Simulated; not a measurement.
# Si3MoPt2: one candidate of a structure search, part 4 of 4

The task: take a trial cell of Si3MoPt2 to zero force and stress.

DFT PBE, scalar-relativistic, plane waves, PAW. Earlier steps stand in the parts before.

## 6. Outcome

This closing draws on all 4 parts. Changes of volume or cell count from the first structure of part 1.

```
                              quantity                                                                       value
symmetry at the end (tolerance 0.05 Å)                                                 space group P-6m2 (No. 187)
                     conventional cell  a = 4.471 Å, b = 4.471 Å, c = 5.304 Å, α = 90.00°, β = 90.00°, γ = 120.00°
                                volume                                                               15.30 Å³/atom
              energy over the elements                                                               +0.26 eV/atom
                       gap on the mesh                                                                none (metal)
```

In words: The space group P-6m2 (No. 187) is kept, and the volume per atom shrinks by 1.6 % from the first guess. With a positive formation energy it can't be a ground state. No finished test with a distortion of lower symmetry is shown, so the end may be a saddle point. Spin-orbit coupling is left out for Pt. Other magnetic orders were not searched.

Wall times with 6 atoms in the input, where recorded: PBE single point (2 runs), 5.9 to 27 s each; PBE cell relaxation (2 runs), 86 s to 3.6 min each. They ran on one thread of Arm Neoverse V2. Launch command: `dft run input.yaml --threads 1 --pin off --max-ram 2560MiB --backend cpu --events-out ev --progress --plain --runs-dir out`. This isn't a like-for-like benchmark. The hosts were shared, and the program was a development build.
